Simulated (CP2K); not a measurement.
# BBrCl2 (bromodichloroborane) at PBE/TZV2P-MOLOPT-PBE-GTH (core potential)

What is the vertical singlet–triplet gap of BBrCl2 (bromodichloroborane) at PBE/TZV2P-MOLOPT-PBE-GTH (core potential)? 

The results are computed with CP2K 2026.2.

1 further run of the same task is left out (set aside as unsound or not needed).

### Step 1. The structure to begin with

The species is BBrCl2 (4 atoms), meant as a singlet with charge 0. SMILES: `ClB(Cl)Br`. The shape is that of a PBE0-D4/def2-TZVP optimisation.

Bond lengths: Cl1–B2 1.735 Å, B2–Cl3 1.735 Å, B2–Br4 1.901 Å. Angles: Cl1–B2–Cl3 120.1°, Cl1–B2–Br4 119.9°, Cl3–B2–Br4 119.9°.

### Step 2. The energy at PBE/TZV2P-MOLOPT-PBE-GTH (core potential)

The input, qs.inp:

```
&force_eval
  method QS
  &dft
    basis_set_file_name BASIS_MOLOPT_UZH
    potential_file_name POTENTIAL_UZH
    charge 0
    multiplicity 1
    &qs
      method GPW
      eps_default 1.0E-10
    &end
    &mgrid
      cutoff 400
      rel_cutoff 50
      ngrids 4
    &end
    &poisson
      periodic NONE
      poisson_solver MULTIPOLE
    &end
    &scf
      scf_guess ATOMIC
      eps_scf 1.0E-06
      max_scf 100
      added_mos 5
      &diagonalization
        algorithm STANDARD
      &end
      &mixing
        method PULAY_MIXING
        alpha 0.3
        nbuffer 4
      &end
    &end
    &xc
      &xc_functional PBE
      &end
    &end
    &print
      &moments
        periodic F
        reference COM
        max_moment 1
      &end
      &mo ON
        energies T
        occupation_numbers T
        ndigits 6
        &each
          qs_scf 0
        &end
        add_last NUMERIC
      &end
      &hirshfeld OFF
      &end
    &end
  &end
  &subsys
    &cell
      abc [angstrom] 8.6 9.7 9.7
      periodic NONE
    &end
    &coord
      Cl     5.095100     5.860050     6.199200
      B      4.550200     5.155950     4.710500
      Cl     4.957300     3.514850     4.322800
      Br     3.504900     6.185150     3.500800
    &end
    &kind Cl
      basis_set TZV2P-MOLOPT-PBE-GTH-q7
      potential GTH-PBE-q7
    &end
    &kind B
      basis_set TZV2P-MOLOPT-PBE-GTH-q3
      potential GTH-PBE-q3
    &end
    &kind Br
      basis_set TZV2P-MOLOPT-PBE-GTH-q7
      potential GTH-PBE-q7
    &end
  &end
&end

&global
  project qs
  run_type ENERGY
  print_level MEDIUM
&end
```

Started as:

```
$ OMP_NUM_THREADS=1 cp2k.psmp -i qs.inp > qs.out 2>&1
```

What it wrote:

```text
CP2K| version string:                                       CP2K version 2026.2
[...]
 GLOBAL| Method name                                                        CP2K
[...]
 GLOBAL| Run type                                                         ENERGY
[...]
 DFT| Spin restricted Kohn-Sham (RKS) calculation                            RKS
 DFT| Multiplicity                                                             1
[...]
 DFT| Charge                                                                   0
[...]
 FUNCTIONAL| PBE:
 QS| Method:                                                                 GPW
[...]
 QS| Density cutoff [a.u.]:                                                200.0
[...]
 QS| Relative density cutoff [a.u.]:                                        25.0
[...]
                             - Atoms:                                          4
[...]
                             - Spherical basis functions:                    116
[...]
 Number of electrons:                                                         24
[...]
     1 NoMix/Diag. 0.30E+00    0.7     1.06491936       -46.3392569069 -4.63E+01
[...]
    17 Pulay/Diag. 0.30E+00    0.8     0.00000089       -46.3031554595  4.26E-06
  *** SCF run converged in    17 steps ***
[...]
  Overlap energy of the core charge distribution:               0.00000051139735
  Self energy of the core charge distribution:               -101.07874436376935
  Core Hamiltonian energy:                                     23.58756824704742
  Hartree energy:                                              40.66213382529403
  Exchange-correlation energy:                                 -9.47411367944372
  Total energy:                                               -46.30315545947426
[...]
                     Mulliken Population Analysis
 #  Atom  Element  Kind  Atomic population                           Net charge
       1     Cl       1          7.226278                             -0.226278
       2     B        2          2.443844                              0.556156
       3     Cl       1          7.225663                             -0.225663
       4     Br       3          7.104215                             -0.104215
 # Total charge                             24.000000                  0.000000
[...]
  Dipole moment [Debye]
    X=  0.1749930E-01 Y= -0.2846524E-01 Z=  0.2492212E-01  Total=      0.0416846
 ENERGY| Total FORCE_EVAL ( QS ) energy [hartree]            -46.303155459474262
[...]
```

Wall time 15 s (1 thread of Arm Neoverse V2, shared host); peak memory 0.91 GiB.

### Step 3. The triplet

The input, molecule.xyz:

```xyz
4

Cl     0.582100     0.666000     1.510800
B      0.037200    -0.038100     0.022100
Cl     0.444300    -1.679200    -0.365600
Br    -1.008100     0.991100    -1.187600
```

The input, qs.inp:

```
&GLOBAL
  PROJECT qs
  RUN_TYPE ENERGY
  PRINT_LEVEL MEDIUM
&END GLOBAL

&FORCE_EVAL
  METHOD QUICKSTEP
  &DFT
    BASIS_SET_FILE_NAME BASIS_MOLOPT_UZH
    POTENTIAL_FILE_NAME POTENTIAL_UZH
    CHARGE 0
    MULTIPLICITY 3
    UKS T
    &QS
      METHOD GPW
      EPS_DEFAULT 1.0E-10
    &END QS
    &MGRID
      CUTOFF 400
      REL_CUTOFF 50
      NGRIDS 4
    &END MGRID
    &POISSON
      PERIODIC NONE
      POISSON_SOLVER MULTIPOLE
    &END POISSON
    &SCF
      SCF_GUESS ATOMIC
      EPS_SCF 1.0E-06
      MAX_SCF 50
      &OT ON
        MINIMIZER DIIS
        PRECONDITIONER FULL_ALL
      &END OT
      &OUTER_SCF
        EPS_SCF 1.0E-06
        MAX_SCF 8
      &END OUTER_SCF
    &END SCF
    &XC
      &XC_FUNCTIONAL PBE
      &END XC_FUNCTIONAL
    &END XC
    &PRINT
      &MOMENTS
        PERIODIC F
        REFERENCE COM
        MAX_MOMENT 1
      &END MOMENTS
      &MO_CUBES
        NLUMO 3
        NHOMO -1
        WRITE_CUBE F
      &END MO_CUBES
      &HIRSHFELD OFF
      &END HIRSHFELD
    &END PRINT
  &END DFT
  &SUBSYS
    &CELL
      ABC [angstrom] 8.6 9.7 9.7
      PERIODIC NONE
    &END CELL
    &TOPOLOGY
      COORD_FILE_NAME molecule.xyz
      COORD_FILE_FORMAT XYZ
      &CENTER_COORDINATES
      &END CENTER_COORDINATES
    &END TOPOLOGY
    &KIND Cl
      BASIS_SET TZV2P-MOLOPT-PBE-GTH-q7
      POTENTIAL GTH-PBE-q7
    &END KIND
    &KIND B
      BASIS_SET TZV2P-MOLOPT-PBE-GTH-q3
      POTENTIAL GTH-PBE-q3
    &END KIND
    &KIND Br
      BASIS_SET TZV2P-MOLOPT-PBE-GTH-q7
      POTENTIAL GTH-PBE-q7
    &END KIND
  &END SUBSYS
&END FORCE_EVAL
```

Started as:

```
$ OMP_NUM_THREADS=1 cp2k.psmp -i qs.inp > qs.out 2>&1
```

What it wrote:

```text
CP2K| version string:                                       CP2K version 2026.2
[...]
 GLOBAL| Method name                                                        CP2K
[...]
 GLOBAL| Run type                                                         ENERGY
[...]
 DFT| Spin unrestricted (spin-polarized) Kohn-Sham calculation               UKS
 DFT| Multiplicity                                                             3
[...]
 DFT| Charge                                                                   0
[...]
 FUNCTIONAL| PBE:
 QS| Method:                                                                 GPW
[...]
 QS| Density cutoff [a.u.]:                                                200.0
[...]
 QS| Relative density cutoff [a.u.]:                                        25.0
[...]
                             - Atoms:                                          4
[...]
                             - Spherical basis functions:                    116
[...]
 Number of electrons:                                                         13
[...]
     1 OT DIIS     0.15E+00    1.2     0.04915784       -45.1023412123 -4.51E+01
[...]
    49 OT DIIS     0.15E+00    1.3     0.00000090       -46.1346926062 -8.02E-10
  *** SCF run converged in    49 steps ***
[...]
  Overlap energy of the core charge distribution:               0.00000051139735
  Self energy of the core charge distribution:               -101.07874436376935
  Core Hamiltonian energy:                                     23.75303334325248
  Hartree energy:                                              40.66304862819732
  Exchange-correlation energy:                                 -9.47203072530494
  Total energy:                                               -46.13469260622714
[...]
                     Mulliken Population Analysis
 #  Atom  Element  Kind  Atomic population (alpha,beta) Net charge  Spin moment
       1     Cl       1         3.771342     3.434281    -0.205623     0.337061
       2     B        2         1.677396     0.892253     0.430351     0.785143
       3     Cl       1         3.771449     3.434590    -0.206039     0.336859
       4     Br       3         3.779813     3.238876    -0.018689     0.540936
 # Total charge and spin       13.000000    11.000000    -0.000000     2.000000
[...]
  Dipole moment [Debye]
    X= -0.4564173E+00 Y=  0.4430212E+00 Z= -0.5178562E+00  Total=      0.8202192
[...]
 WARNING : did not converge in ot_eigensolver
 number of iterations          299  exceeded maximum
 current gradient / target gradient   6.1410153109847697E-004  /    1.0000000000000001E-005
[...]
 WARNING : did not converge in ot_eigensolver
 number of iterations          299  exceeded maximum
 current gradient / target gradient   1.7786205882808096E-004  /    1.0000000000000001E-005
[...]
 HOMO - LUMO gap [eV] :    0.470878
 ENERGY| Total FORCE_EVAL ( QS ) energy [hartree]            -46.134692606227141
[...]
```

Run time: 4.4 min. Hardware: 1 thread of Arm Neoverse V2, shared host; peak memory 0.84 GiB.

### Step 4. Results

At PBE/TZV2P-MOLOPT-PBE-GTH (core potential):

```
                                        quantity         value
                           singlet: total energy  -46.30316 Eh
                          singlet: dipole moment        0.04 D
                            singlet: HOMO energy      -7.22 eV
                            singlet: LUMO energy      -2.63 eV
                          singlet: HOMO–LUMO gap       4.58 eV
                           triplet: total energy  -46.13469 Eh
                          triplet: dipole moment        0.82 D
     triplet: HOMO energy (highest over α and β)      -2.66 eV
                                   triplet: ⟨S²⟩         2.006
vertical energy of the triplet above the singlet      4.584 eV
```

What this shows: At this shape the triplet lies 4.58 eV (106 kcal/mol) above the singlet.
